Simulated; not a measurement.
# LiO2: the cost of one run

Method: DFT LDA, scalar-relativistic, plane waves, PAW.

72 further runs of the same task are left out: 72 set aside as unsound or not needed.

### 1 The structure to begin with

It takes space group Fm-3m (No. 225, cubic). Conventional cell: a = 4.471 Å, b = 4.471 Å, c = 4.471 Å, α = 90.00°, β = 90.00°, γ = 90.00°. Li (site symmetry m-3m) has 8 O at 1.94 Å as nearest neighbours. Around O (site symmetry -43m) lie 4 Li at 1.94 Å.

Structure file:

```cif
data_structure
_symmetry_space_group_name_H-M 'P 1'
_symmetry_Int_Tables_number 1
_cell_length_a 3.1615
_cell_length_b 3.1615
_cell_length_c 3.1615
_cell_angle_alpha 60.000
_cell_angle_beta 60.000
_cell_angle_gamma 60.000
_cell_volume 22.34
loop_
_atom_site_label
_atom_site_type_symbol
_atom_site_fract_x
_atom_site_fract_y
_atom_site_fract_z
_atom_site_occupancy
Li1 Li 0.00000 0.00000 0.00000 1
O1 O 0.25000 0.25000 0.25000 1
O2 O 0.75000 0.75000 0.75000 1
```

This cell was relaxed beforehand with the same method: volume 7.45 Å³/atom, gap on the mesh none (metal).

### 2 Plan of the line

The energy is mapped over volume and the cell's shape.

First coordinate, volume per atom: 11 values from 6.554 to 8.342 Å³. Second coordinate, c/a of the conventional cell: 11 values from 0.834 to 1.200.

Nothing else is relaxed (symmetry fixes all fractional coordinates). Energies count from the relaxed crystal. Points are written as (first, second).

### 3 Point (6.554 Å³, 0.865)

Input file input.yaml:

```yaml
crystal:
  lattice:
    - [0.0, 2.2487658263, 1.9440580568]
    - [2.2487658263, 0.0, 1.9440580568]
    - [2.2487658263, 2.2487658263, 0.0]
  atoms:
    - { symbol: Li, position: [0.0, 0.0, 0.0] }
    - { symbol: O, position: [0.25, 0.25, 0.25] }
    - { symbol: O, position: [0.75, 0.75, 0.75] }
basis:
  ecutwfc: 520.0
kpoints:
  mp_grid: { grid: [16, 16, 16] }
hamiltonian:
  xc: lda
scf:
  occupations: { method: gaussian, width: 0.15 }
output:
  forces: true
  stress: true
  eigenvalues: true
```

On the command line:

```console
> dft run input.yaml --threads 1 --pin off --max-ram 2048MiB --backend cpu --events-out ev --progress --plain --runs-dir out
```

Q: Estimate wall time and peak memory on 1 thread of AMD EPYC 9R45 (Zen 5), shared host.

About 1.7 s, with a peak of 0.4 GiB.
